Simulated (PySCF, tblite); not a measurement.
# C₂ClF₅: bond homolysis, part 3 of 3

tblite 0.8.0 and PySCF 2.14.0. Atoms count from 0. The steps go on from the part before.

### Step 21. Single point (C2ClF4 radical, F[C](Cl)C(F)(F)F): M06-2X/def2-TZVP

Geometry: PBE0-D3(BJ)/def2-SVP.

The job: settings as JSON, then the geometry in Å.

```
{"job": {"kind": "sp", "xc": "M06-2X", "basis": "def2-TZVP", "grid": 3}, "charge": 0, "multiplicity": 2}
F     -1.254065     0.194048     1.202967
C     -0.019770     0.253627     0.715995
F      0.337350     1.523800     0.588575
F      0.798019    -0.319790     1.604842
C      0.028252    -0.441776    -0.619851
F     -0.485893    -1.652793    -0.608447
Cl     1.403226    -0.231553    -1.593123
```

The program printed:

```text
coarse grid: 37880 points
cycle   1  E = -935.5573258277  dE =  1.425e+00  |g| = 7.454e-01  |ddm| = 1.736e+00
cycle   2  E = -935.4510553912  dE =  1.063e-01  |g| = 9.935e-01  |ddm| = 8.690e-01
cycle   3  E = -935.7642113914  dE = -3.132e-01  |g| = 5.394e-02  |ddm| = 4.355e-01
cycle   4  E = -935.7653736949  dE = -1.162e-03  |g| = 2.828e-02  |ddm| = 5.215e-02
cycle   5  E = -935.7657542857  dE = -3.806e-04  |g| = 1.164e-02  |ddm| = 2.471e-02
cycle   6  E = -935.7658325966  dE = -7.831e-05  |g| = 4.003e-03  |ddm| = 1.094e-02
cycle   7  E = -935.7658561475  dE = -2.355e-05  |g| = 1.536e-03  |ddm| = 8.213e-03
cycle   8  E = -935.7658591070  dE = -2.960e-06  |g| = 6.283e-04  |ddm| = 2.760e-03
final grid: 104168 points
cycle   9  E = -935.7673625379  dE = -1.182e-05  |g| = 1.928e-03  |ddm| = 1.139e-02
cycle  10  E = -935.7673632580  dE = -7.201e-07  |g| = 1.253e-03  |ddm| = 2.328e-03
cycle  11  E = -935.7673636428  dE = -3.848e-07  |g| = 2.906e-04  |ddm| = 7.264e-04
cycle  12  E = -935.7673636759  dE = -3.313e-08  |g| = 1.059e-04  |ddm| = 2.194e-04
cycle  13  E = -935.7673636867  dE = -1.073e-08  |g| = 3.748e-05  |ddm| = 1.502e-04
cycle  14  E = -935.7673636885  dE = -1.784e-09  |g| = 1.827e-05  |ddm| = 6.349e-05
converged SCF energy = -935.7673636885
```

It took 49 s on 1 thread of Arm Neoverse V1, shared host; peak memory 0.89 GiB.

### Step 22. Relaxing the molecule with GFN2-xTB

This step treats C2F5 radical, labelled `F[C](F)C(F)(F)F` (the label fixes atoms and charge, not where charge and spin sit).

The job: settings as JSON, then the geometry in Å.

```
{"job": {"kind": "relax", "xc": "GFN2-xTB", "basis": "xTB"}, "charge": 0, "multiplicity": 2}
F     -1.280600     0.147800     1.192200
C     -0.056600     0.188000     0.739500
F      0.468700     1.382200     0.957100
F      0.663100    -0.685200     1.427300
C     -0.033800    -0.180000    -0.732100
F     -0.795900     0.699700    -1.403500
F     -0.554500    -1.380600    -0.909000
```

The program printed:

```text
step      E/eV     max force
  0    -757.69358    1.395
  1    -757.75406    0.691
  2    -757.78044    0.487
  3    -757.79887    0.450
  4    -757.80986    0.400
  5    -757.82204    0.423
  6    -757.83349    0.503
  7    -757.84465    0.410
  8    -757.85023    0.191
  9    -757.85245    0.155
 10    -757.85382    0.098
 11    -757.85472    0.112
 12    -757.85533    0.066
 13    -757.85560    0.035
 14    -757.85569    0.021
 15    -757.85573    0.020
 16    -757.85575    0.011
 17    -757.85575    0.006
```

Step by step:

| step | energy from step 0 (eV) | largest force (eV/Å) |
| --- | --- | --- |
| 0 | 0.0000 | 1.3948 |
| 1 | -0.0605 | 0.6910 |
| 2 | -0.0869 | 0.4874 |
| 3 | -0.1053 | 0.4497 |
| 4 | -0.1163 | 0.3998 |
| 5 | -0.1285 | 0.4234 |
| 6 | -0.1399 | 0.5035 |
| 7 | -0.1511 | 0.4097 |
| 8 | -0.1567 | 0.1912 |
| 9 | -0.1589 | 0.1552 |
| 10 | -0.1602 | 0.0979 |
| 11 | -0.1611 | 0.1115 |
| 12 | -0.1617 | 0.0665 |
| 13 | -0.1620 | 0.0350 |
| 14 | -0.1621 | 0.0214 |
| 15 | -0.1621 | 0.0199 |
| 16 | -0.1622 | 0.0112 |
| 17 | -0.1622 | 0.0062 |

Close pairs (by a distance rule), those that changed most:

| bond | before (Å) | after (Å) | change (Å) |
| --- | --- | --- | --- |
| F0–C1 | 1.306 | 1.347 | +0.042 |
| C4–F5 | 1.344 | 1.323 | -0.021 |
| C1–F2 | 1.323 | 1.331 | +0.008 |
| C1–F3 | 1.324 | 1.331 | +0.006 |
| C1–C4 | 1.517 | 1.511 | -0.006 |
| C4–F6 | 1.321 | 1.323 | +0.002 |

The final coordinates are the input of the step that follows.

### Step 23. Vibrational analysis with GFN2-xTB

The job: settings as JSON, then the geometry in Å.

```
{"job": {"kind": "ir", "xc": "GFN2-xTB", "basis": "xTB"}, "charge": 0, "multiplicity": 2}
F     -1.282729     0.197277     1.360547
C     -0.074260     0.179490     0.765170
F      0.457437     1.387595     0.934324
F      0.670331    -0.702735     1.426723
C     -0.147357    -0.174385    -0.702433
F     -0.728120     0.701459    -1.506062
F     -0.484861    -1.416867    -1.006646
```

The program printed:

```text
mode    cm-1     km/mol
  1      32.0      0.02
  2     167.3      5.94
  3     177.6      4.31
  4     334.4      0.32
  5     381.7      4.86
  6     432.5     13.27
  7     525.3      6.28
  8     526.9     13.45
  9     585.2     49.78
 10     760.9      0.83
 11     984.2    304.08
 12    1085.6    294.55
 13    1108.4    256.36
 14    1239.6    267.76
 15    1293.7      1.38
ZPE 57.632  H(298)-E 77.668  G(298)-E -26.026 kJ/mol  S 347.79 J/(mol K)
```

The strongest bands and the atoms that carry them (share of the mass-weighted mode):

| cm⁻¹ | km/mol | atoms |
| --- | --- | --- |
| 432 | 13.3 | F3 22 %, F2 22 %, C4 20 %, F0 16 % |
| 525 | 6.3 | F3 28 %, F2 27 %, F0 14 %, C1 12 % |
| 527 | 13.4 | F0 20 %, F5 18 %, F6 18 %, C4 17 % |
| 585 | 49.8 | C4 38 %, F2 17 %, F3 17 %, C1 11 % |
| 984 | 304.1 | C1 70 %, F0 24 % |
| 1086 | 294.6 | C1 57 %, F2 13 %, F3 12 % |
| 1108 | 256.4 | C1 74 %, F3 13 %, F2 12 % |
| 1240 | 267.8 | C4 71 %, F5 14 %, F6 14 % |

### Step 24. Relaxing the molecule at PBE0-D3(BJ)/def2-SVP

This step treats C2F5 radical, labelled `F[C](F)C(F)(F)F` (the label fixes atoms and charge, not where charge and spin sit).

Settings changed since step 23:

```diff
@@ -1,2 +1,2 @@
-{"job": {"kind": "ir", "xc": "GFN2-xTB", "basis": "xTB"}, "charge": 0, "multiplicity": 2}
+{"job": {"xc": "PBE0", "basis": "def2-SVP", "d3": "d3bj", "grid": 1, "kind": "geom"}, "charge": 0, "multiplicity": 2}
 F     -1.282729     0.197277     1.360547
```

The program printed:

```text
step   0  E = -574.36893958  max force = 0.016022
step   1  E = -574.36838860  max force = 0.016744
step   2  E = -574.37023795  max force = 0.006578
step   3  E = -574.37060194  max force = 0.003911
step   4  E = -574.37062505  max force = 0.001231
step   5  E = -574.37062864  max force = 0.000350
optimisation converged
```

Run time: 33 s. Hardware: 1 thread of Arm Neoverse V1, shared host.

Along the way: (the energy doesn't fall at every step)

| step | energy from step 0 (eV) | largest force component (eV/Å) |
| --- | --- | --- |
| 0 | 0.0000 | 0.8239 |
| 1 | 0.0150 | 0.8610 |
| 2 | -0.0353 | 0.3383 |
| 3 | -0.0452 | 0.2011 |
| 4 | -0.0459 | 0.0633 |
| 5 | -0.0460 | 0.0180 |

Distances of close pairs at the start and the end, largest changes first:

| bond | before (Å) | after (Å) | change (Å) |
| --- | --- | --- | --- |
| C4–F5 | 1.323 | 1.311 | -0.012 |
| C4–F6 | 1.323 | 1.311 | -0.012 |
| F0–C1 | 1.347 | 1.336 | -0.012 |
| C1–F2 | 1.331 | 1.325 | -0.005 |
| C1–F3 | 1.331 | 1.326 | -0.005 |
| C1–C4 | 1.511 | 1.511 | -0.000 |

The end geometry stands in the next job.

| at the end point | value |
| --- | --- |
| rotational constants (GHz, main isotopes) | 3.777, 2.420, 1.987 |
| dipole moment (D) | 0.44 |
| ⟨S²⟩ | 0.752 |

### Step 25. Single point (C₂F₅ radical): M06-2X/def2-TZVP

Geometry: PBE0-D3(BJ)/def2-SVP.

The job: settings as JSON, then the geometry in Å.

```
{"job": {"kind": "sp", "xc": "M06-2X", "basis": "def2-TZVP", "grid": 3}, "charge": 0, "multiplicity": 2}
F     -1.218572    -0.178218     1.362309
C     -0.034838    -0.152015     0.744298
F      0.743020     0.716078     1.374885
F      0.498652    -1.362979     0.824285
C     -0.173422     0.246896    -0.706789
F     -0.530541     1.493642    -0.896305
F     -0.873865    -0.591429    -1.431711
```

The program printed:

```text
coarse grid: 36864 points
cycle   1  E = -575.1990315454  dE =  1.442e+00  |g| = 7.817e-01  |ddm| = 1.759e+00
cycle   2  E = -575.1189401012  dE =  8.009e-02  |g| = 1.004e+00  |ddm| = 8.743e-01
cycle   3  E = -575.4172573016  dE = -2.983e-01  |g| = 5.979e-02  |ddm| = 4.066e-01
cycle   4  E = -575.4186413916  dE = -1.384e-03  |g| = 2.338e-02  |ddm| = 4.771e-02
cycle   5  E = -575.4189646540  dE = -3.233e-04  |g| = 1.031e-02  |ddm| = 2.842e-02
cycle   6  E = -575.4190254387  dE = -6.078e-05  |g| = 4.070e-03  |ddm| = 1.061e-02
cycle   7  E = -575.4190459983  dE = -2.056e-05  |g| = 1.176e-03  |ddm| = 8.382e-03
cycle   8  E = -575.4190476145  dE = -1.616e-06  |g| = 5.201e-04  |ddm| = 2.411e-03
final grid: 99552 points
cycle   9  E = -575.4199183701  dE = -9.134e-06  |g| = 1.637e-03  |ddm| = 8.153e-03
cycle  10  E = -575.4199186662  dE = -2.961e-07  |g| = 1.371e-03  |ddm| = 1.462e-03
cycle  11  E = -575.4199191131  dE = -4.469e-07  |g| = 2.558e-04  |ddm| = 5.623e-04
cycle  12  E = -575.4199191374  dE = -2.428e-08  |g| = 7.937e-05  |ddm| = 1.745e-04
cycle  13  E = -575.4199191417  dE = -4.370e-09  |g| = 2.109e-05  |ddm| = 7.724e-05
converged SCF energy = -575.4199191417
```

Wall time 43 s (1 thread of Arm Neoverse V1, shared host); peak memory 0.87 GiB.

### Step 26. Bond homolysis: M06-2X/def2-TZVP

This step combines the energies above: geometries from PBE0-D3(BJ)/def2-SVP, zero-point and thermal terms from GFN2-xTB.

The job: settings as JSON, then the geometry in Å.

```
{"job": {"kind": "bd", "cap": 6, "geom": {"xc": "PBE0", "basis": "def2-SVP", "d3": "d3bj", "grid": 1}, "level": {"xc": "M06-2X", "basis": "def2-TZVP", "grid": 3}}, "charge": 0, "multiplicity": 1}
F     -1.296824     0.153920     1.197531
C     -0.045824     0.179334     0.762546
F      0.451220     1.389850     0.953942
F      0.665629    -0.699819     1.447924
C     -0.030551    -0.176202    -0.743439
F     -0.784908     0.701388    -1.394705
F     -0.554968    -1.386446    -0.898022
Cl     1.611530    -0.145372    -1.374757
```

Output (the driver's rows laid out field by field):

```text
homolysis bond by bond, M06-2X/def2-TZVP // PBE0-D3(BJ)/def2-SVP

row 1
  atoms                   1 4
  elements                C C
  length                  1.5475
  fragments               formula CF3, charge 0, multiplicity 2, smiles F[C](F)F, kept yes, pieces 1, point_group C3v, largest_spin C 0.805; formula CClF2, charge 0, multiplicity 2, smiles F[C](F)Cl, kept yes, pieces 1, point_group Cs, largest_spin C 0.79
  electronic              395.79
  zero_kelvin             385.01
  enthalpy                387.11
  free_energy             330.17

row 2
  atoms                   0 1
  elements                F C
  length                  1.3247
  fragments               formula F, charge 0, multiplicity 2, smiles [F], kept yes, pieces 1; formula C2ClF4, charge 0, multiplicity 2, smiles F[C](F)C(F)(F)Cl, kept yes, pieces 1, point_group Cs, largest_spin C 0.806
  electronic              528.6
  zero_kelvin             517.59
  enthalpy                522.12
  free_energy             476.48

row 3
  atoms                   4 5
  elements                C F
  length                  1.3279
  fragments               formula C2ClF4, charge 0, multiplicity 2, smiles F[C](Cl)C(F)(F)F, kept yes, pieces 1, point_group C1, largest_spin C 0.826; formula F, charge 0, multiplicity 2, smiles [F], kept yes, pieces 1
  electronic              496.43
  zero_kelvin             485.81
  enthalpy                490.04
  free_energy             444.41

row 4
  atoms                   4 7
  elements                C Cl
  length                  1.7595
  fragments               formula C2F5, charge 0, multiplicity 2, smiles F[C](F)C(F)(F)F, kept yes, pieces 1, point_group C1, largest_spin C 0.829; formula Cl, charge 0, multiplicity 2, smiles [Cl], kept yes, pieces 1
  electronic              361.39
  zero_kelvin             354.75
  enthalpy                358.14
  free_energy             313.4
```

Wall time 6.6 min (1 thread of Arm Neoverse V1, shared host).

Some single points behind these values are not shown above.

Dissociation energies (kJ/mol, gas phase, 298 K for the thermal columns):

| bond | fragments | electronic | enthalpy | free energy |
| --- | --- | --- | --- | --- |
| C1–C4 | F[C](F)F + F[C](F)Cl | 395.8 | 387.1 | 330.2 |
| F0–C1 | [F] + F[C](F)C(F)(F)Cl | 528.6 | 522.1 | 476.5 |
| C4–F5 | F[C](Cl)C(F)(F)F + [F] | 496.4 | 490.0 | 444.4 |
| C4–Cl7 | F[C](F)C(F)(F)F + [Cl] | 361.4 | 358.1 | 313.4 |

### Step 27. Single point (C2ClF5): M06-2X/def2-SVP

Geometry: PBE0-D3(BJ)/def2-SVP.

The job: settings as JSON, then the geometry in Å.

```
{"job": {"kind": "sp", "xc": "M06-2X", "basis": "def2-SVP", "grid": 3, "scf": {"max_cycle": 4}}, "charge": 0, "multiplicity": 1}
F     -1.296824     0.153920     1.197531
C     -0.045824     0.179334     0.762546
F      0.451220     1.389850     0.953942
F      0.665629    -0.699819     1.447924
C     -0.030551    -0.176202    -0.743439
F     -0.784908     0.701388    -1.394705
F     -0.554968    -1.386446    -0.898022
Cl     1.611530    -0.145372    -1.374757
```

The program printed:

```text
final grid: 118432 points
cycle   1  E = -1034.5387190648  dE =  1.627e+00  |g| = 1.251e+00  |ddm| = 3.024e+00
cycle   2  E = -1034.3882236591  dE =  1.505e-01  |g| = 1.631e+00  |ddm| = 1.995e+00
cycle   3  E = -1034.8392622824  dE = -4.510e-01  |g| = 5.448e-02  |ddm| = 1.123e+00
cycle   4  E = -1034.8397985466  dE = -5.363e-04  |g| = 2.709e-02  |ddm| = 6.541e-02
SCF not converged, last energy = -1034.8397985466
```

It took 5.2 s on 1 thread of Arm Neoverse V1, shared host; peak memory 0.67 GiB.

Diagnosis: The cap of 4 cycles ended the SCF at a gradient of 2.7e-02. Cure: raise the cap. Numbers printed on the way are no properties of the molecule.

### Step 28. Bond homolysis: M06-2X/def2-SVP

This step combines the energies above: geometries from PBE0-D3(BJ)/def2-SVP, zero-point and thermal terms from GFN2-xTB.

Settings changed since step 27:

```diff
@@ -1,2 +1,2 @@
-{"job": {"kind": "sp", "xc": "M06-2X", "basis": "def2-SVP", "grid": 3, "scf": {"max_cycle": 4}}, "charge": 0, "multiplicity": 1}
+{"job": {"kind": "bd", "cap": 6, "geom": {"xc": "PBE0", "basis": "def2-SVP", "d3": "d3bj", "grid": 1}, "level": {"xc": "M06-2X", "basis": "def2-SVP", "grid": 3, "scf": {"max_cycle": 4}}}, "charge": 0, "multiplicity": 1}
 F     -1.296824     0.153920     1.197531
```

The program printed:

```text
homolysis bond by bond, M06-2X/def2-SVP // PBE0-D3(BJ)/def2-SVP
```

It took 5.3 s on 1 thread of Arm Neoverse V1, shared host; peak memory 0.67 GiB.


### Step 29. Results

What follows sums up all 3 parts.

| quantity | value |
| --- | --- |
| strongest single infrared mode (GFN2-xTB) | 1126 cm⁻¹, 345 km/mol |
| zero-point energy (GFN2-xTB) | 15.4 kcal/mol |
| point group | Cs |
| rotational constants (main isotopes) | 2.36, 1.53, 1.38 GHz |
| bond enthalpy (ΔH), C1–C4 (M06-2X/def2-TZVP) | 387.1 kJ/mol |
| bond enthalpy (ΔH), F0–C1 (M06-2X/def2-TZVP) | 522.1 kJ/mol |
| bond enthalpy (ΔH), C4–F5 (M06-2X/def2-TZVP) | 490.0 kJ/mol |
| bond enthalpy (ΔH), C4–Cl7 (M06-2X/def2-TZVP) | 358.1 kJ/mol |
| runs | 2 failed, 0 ended on unsound input |

No mode is imaginary among the 18: a minimum at this level. The strongest single mode, at 1126 cm⁻¹, moves mainly C1. Unscaled tight-binding wavenumbers are off by several per cent, some by more. Its intensities can rank the bands wrongly. Over 6 steps the energy fell by 0.028 eV; of the close pairs, C4–Cl7 changed most, 1.775 to 1.760 Å (PBE0/def2-SVP). At M06-2X/def2-TZVP the bond enthalpy (ΔH) runs from 358.1 kJ/mol (C4–Cl7) to 522.1 kJ/mol (F0–C1).
